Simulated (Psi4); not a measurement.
**PBE0/cc-pVDZ run of GeH4O2 (SMILES [OH][GeH2][OH])**

Aim: the energy change on altering one bond length of GeH4O2 at PBE0/cc-pVDZ, from 2 runs. 

Program for the calculation: Psi4 1.11.

**1. The molecule**

GeH4O2 has 7 atoms, charge 0, and is taken as a singlet. SMILES: `[OH][GeH2][OH]`. Geometry: relaxed at PBE0-D4/def2-TZVP. This is one conformer, not always the lowest.

Bond lengths: O1–Ge2 1.776 Å, Ge2–O3 1.773 Å, O1–H4 0.959 Å, Ge2–H5 1.543 Å, Ge2–H6 1.525 Å, O3–H7 0.959 Å. Angles: O1–Ge2–O3 110.8°, O1–Ge2–H5 108.6°, O1–Ge2–H6 106.6°, O3–Ge2–H5 109.7°, O3–Ge2–H6 104.9°, Ge2–O1–H4 113.3°, Ge2–O3–H7 113.6°, H5–Ge2–H6 116.1°.

**2. The energy at PBE0/cc-pVDZ**

job.py

```python
import psi4

psi4.set_memory('2200 MB')
psi4.set_num_threads(1)
psi4.core.set_output_file('geh4o2.out', False)

geom = psi4.geometry("""
0 1
O     -2.81814857    -0.78612607    -0.32862337
Ge     0.04440856     0.71242675     0.57693339
O      2.54621698    -1.50970220     0.75702429
H     -3.08951324    -0.79122833    -2.12046168
H      0.68672647     2.75994501    -1.39669658
H     -0.32597776     1.63102262     3.28302120
H      3.07193879    -2.14521710    -0.85755772
units bohr
symmetry c1
no_reorient
no_com
""")

options = {'basis': 'cc-pVDZ', 'puream': True, 'e_convergence': 1e-09, 'd_convergence': 1e-08, 'scf_type': 'pk', 'dft_radial_points': 99, 'dft_spherical_points': 590}
psi4.set_options(options)

E, wfn = psi4.energy("PBE0", return_wfn=True)
psi4.oeprop(wfn, "WIBERG_LOWDIN_INDICES", "MULLIKEN_CHARGES", "LOWDIN_CHARGES", title="PBE0")
print('E =', round(E, 9))
```

Started as:

```
$ python job.py
```

geh4o2.out:

```text
[...]
  Running in c1 symmetry.
[...]
  Nuclear repulsion =  219.679499598505060
[...]
  Multiplicity = 1
[...]
  Nalpha       = 26
  Nbeta        = 26
[...]
    Number of basis functions: 75
[...]
   @RKS iter   1: -2228.77294151077922   -3.13443e+00   1.60583e-02 DIIS/ADIIS
[...]
   @RKS iter  11: -2229.43622013642880    2.27374e-12   2.76035e-09 DIIS
[...]
    Orbital Energies [Eh]
    ---------------------
    Doubly Occupied:
       1A   -399.159983     2A    -49.976302     3A    -44.458083
       4A    -44.457963     5A    -44.457667     6A    -19.210383
       7A    -19.209516     8A     -6.329462     9A     -4.484515
      10A     -4.483663    11A     -4.481920    12A     -1.282528
      13A     -1.279100    14A     -1.274504    15A     -1.272979
      16A     -1.272866    17A     -1.015456    18A     -0.996147
      19A     -0.590584    20A     -0.497561    21A     -0.461009
      22A     -0.390498    23A     -0.356459    24A     -0.350604
      25A     -0.313611    26A     -0.308929
[...]
  @RKS Final Energy: -2229.43622013642880
   => Energetics <=
    Nuclear Repulsion Energy =            219.6794995985050605
    One-Electron Energy =               -3541.8941141155414698
    Two-Electron Energy =                1166.3098489952819818
    DFT Exchange-Correlation Energy =     -73.5314546146745727
    Empirical Dispersion Energy =           0.0000000000000000
    VV10 Nonlocal Energy =                  0.0000000000000000
    Total Energy =                      -2229.4362201364292559
[...]
 Multipole Moments:
 ------------------------------------------------------------------------------------
     Multipole            Electronic (a.u.)      Nuclear  (a.u.)        Total (a.u.)
 ------------------------------------------------------------------------------------
 L = 1.  Multiply by 2.5417464519 to convert [e a0] to [Debye]
 Dipole X            :          0.5365704           -0.4112045            0.1253658
 Dipole Y            :         -5.5623334            5.8855520            0.3232186
 Dipole Z            :        -21.7570367           20.7973811           -0.9596556
 Magnitude           :                                                    1.0203557
[...]
  Mulliken Charges: (a.u.)
   Center  Symbol    Alpha    Beta     Spin     Total
       1     O     4.20669  4.20669  0.00000 -0.41337
       2    GE    15.67713 15.67713  0.00000  0.64573
       3     O     4.20477  4.20477  0.00000 -0.40954
       4     H     0.41717  0.41717  0.00000  0.16565
       5     H     0.55064  0.55064  0.00000 -0.10129
       6     H     0.52634  0.52634  0.00000 -0.05267
       7     H     0.41726  0.41726  0.00000  0.16549
   Total alpha = 26.00000, Total beta = 26.00000, Total charge = -0.00000
  Lowdin Charges: (a.u.)
[...]
```

On the terminal:

```text
E = -2229.436220136
```

It took 20 s on 1 thread of AMD EPYC 7R43 (Zen 3), shared host; peak memory 1.2 GiB.

**3. The distorted shape: energy and gradient at PBE0/cc-pVDZ**

geh4o2.inp

```
memory 2.2 GB

molecule {
  0 1
  O
  Ge 1 R2
  O 2 R3 1 A3
  H 1 R4 2 A4 3 D4
  H 2 R5 3 A5 1 D5
  H 2 R6 5 A6 1 D6
  H 3 R7 2 A7 6 D7

  R2 = 1.775697
  R3 = 1.773283
  A3 = 110.80889
  R4 = 1.7262
  A4 = 113.31689
  D4 = -91.49828
  R5 = 1.542814
  A5 = 109.7308
  D5 = -119.91567
  R6 = 1.524904
  A6 = 116.11333
  D6 = -120.07556
  R7 = 0.959423
  A7 = 113.64464
  D7 = -175.24423
  symmetry c1
  no_reorient
  no_com
}

set {
  basis cc-pVDZ
  puream true
  e_convergence 1e-09
  d_convergence 1e-08
  scf_type pk
  dft_radial_points 99
  dft_spherical_points 590
}

energy_value, wavefunction = gradient("pbe0", return_wfn=True)
```

Started as:

```
$ psi4 -n 1 geh4o2.inp geh4o2.out
```

geh4o2.out, shortened:

```text
[...]
  Running in c1 symmetry.
[...]
  Nuclear repulsion =  216.014891955986258
[...]
  Multiplicity = 1
[...]
  Nalpha       = 26
  Nbeta        = 26
[...]
    Number of basis functions: 75
[...]
   @RKS iter   1: -2228.49596296849404   -3.13426e+00   1.65721e-02 DIIS/ADIIS
[...]
   @RKS iter  13: -2229.29136298778758    9.09495e-13   3.93919e-09 DIIS
[...]
  @RKS Final Energy: -2229.29136298778758
   => Energetics <=
    Nuclear Repulsion Energy =            216.0148919559862577
    One-Electron Energy =               -3534.7863960432950989
    Two-Electron Energy =                1162.8624432432454796
    DFT Exchange-Correlation Energy =     -73.3823021437243455
    Empirical Dispersion Energy =           0.0000000000000000
    VV10 Nonlocal Energy =                  0.0000000000000000
    Total Energy =                      -2229.2913629877880339
[...]
 Multipole Moments:
 ------------------------------------------------------------------------------------
     Multipole            Electronic (a.u.)      Nuclear  (a.u.)        Total (a.u.)
 ------------------------------------------------------------------------------------
 L = 1.  Multiply by 2.5417464519 to convert [e a0] to [Debye]
 Dipole X            :         -1.2264030            2.3048643            1.0784614
 Dipole Y            :          2.2996560           -2.1069152            0.1927408
 Dipole Z            :          1.9498288           -1.9739569           -0.0241281
 Magnitude           :                                                    1.0958148
[...]
  -Total Gradient:
     Atom            X                  Y                   Z
    ------   -----------------  -----------------  -----------------
       1       -0.076274931131    -0.003540561490     0.053970347812
       2       -0.014148283741    -0.004407017482    -0.005739842375
       3        0.007039726060     0.005626288888    -0.005669558950
       4        0.084665545196     0.002723583326    -0.041939753255
       5        0.000525909522    -0.001545932357    -0.002531954911
       6        0.003058384639    -0.000477523392     0.000483713282
       7       -0.004867305663     0.001645858729     0.001437231480
[...]
```

Wall time 45 s (1 thread of AMD EPYC 7R43 (Zen 3), shared host); peak memory 1.2 GiB.

**4. Outcome**

At PBE0/cc-pVDZ:

```
                                                         quantity           value
                                        first shape: total energy  -2229.43622 Eh
                                       first shape: dipole moment          2.59 D
                                         first shape: HOMO energy        -8.41 eV
                                         first shape: LUMO energy         0.87 eV
                                       first shape: HOMO–LUMO gap         9.28 eV
                                    distorted shape: total energy  -2229.29136 Eh
                                   distorted shape: dipole moment          2.79 D
                                     distorted shape: HOMO energy        -8.24 eV
                                     distorted shape: LUMO energy        -3.59 eV
                                   distorted shape: HOMO–LUMO gap         4.65 eV
                        distorted shape: largest force on an atom      4.861 eV/Å
energy change with the O1–H4 bond stretched from 0.959 to 1.726 Å        3.942 eV
```

With the O1–H4 bond stretched from 0.959 to 1.726 Å the energy rises by 3.94 eV (91 kcal/mol). The first shape isn't relaxed at this level, so the change isn't measured from a minimum. A restricted reference can't describe the breaking bond well at this length. Mulliken charges (first shape) run from -0.41 on O1 to +0.65 on Ge2; they depend strongly on the basis.
